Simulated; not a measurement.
# TiRuO4: the cost of one run

Method: DFT PBE, scalar-relativistic, plane waves, PAW.

## 1. The starting structure

The structure is tetragonal, space group I-4m2 (No. 119). The conventional cell has a = 3.691 Å, b = 3.691 Å, c = 9.381 Å, α = 90.00°, β = 90.00°, γ = 90.00°. Ti (site symmetry -4m2) has 6 O at 1.89 to 1.94 Å as nearest neighbours. Ru (site symmetry -4m2) is surrounded by 6 O at 1.89 to 1.94 Å. Around O (site symmetry 2mm) lie 2 Ti at 1.89 Å and 1 Ru at 1.94 Å. O (site symmetry 2mm) is surrounded by 2 Ru at 1.89 Å and 1 Ti at 1.94 Å.

Structure file:

```
CELL_PARAMETERS angstrom
-1.84529 1.84529 4.69062
1.84529 -1.84529 4.69062
1.84529 1.84529 -4.69062
ATOMIC_POSITIONS crystal
Ti 0.00000 0.00000 0.00000
Ru 0.75000 0.25000 0.50000
O 0.95715 0.45715 0.50000
O 0.20715 0.20715 0.00000
O 0.54285 0.04285 0.50000
O 0.79285 0.79285 0.00000
```

The start is an ordering of an alloy on its end members' structure types: elements ordered on the sites of the TiO2 type, Ru/Ti on Ti (I-4m2, No. 119).

## 2. Probe: one point on a coarse mesh

The input, input.yaml:

```yaml
crystal:
  lattice:
    - [-1.84528645, 1.84528645, 4.69062354]
    - [1.84528645, -1.84528645, 4.69062354]
    - [1.84528645, 1.84528645, -4.69062354]
  atoms:
    - { symbol: Ti, position: [0.0, 0.0, 0.0], spin: -1.0 }
    - { symbol: Ru, position: [0.75, 0.25, 0.5], spin: 1.0 }
    - { symbol: O, position: [0.95715213, 0.45715213, 0.5] }
    - { symbol: O, position: [0.20715213, 0.20715213, 0.0] }
    - { symbol: O, position: [0.54284787, 0.04284787, 0.5] }
    - { symbol: O, position: [0.79284787, 0.79284787, 0.0] }
basis:
  ecutwfc: 420
kpoints:
  mp_grid: { grid: [6, 6, 6] }
hamiltonian:
  xc: pbe
scf:
  occupations: { method: gaussian, width: 0.1 }
  lower_state_search: "off"
output:
  forces: true
  stress: true
  eigenvalues: true
  populations: true
magnetization:
  spin_polarized: true
```

Started as:

```
$ dft run input.yaml --threads 1 --pin off --max-ram 2560MiB --backend cpu --events-out ev --progress --plain --runs-dir out
```

What time and memory should one allow on 1 thread of Intel Xeon at 2.50GHz (Skylake/Cascade Lake), shared host?

About 47 s, with a peak of 0.41 GiB.
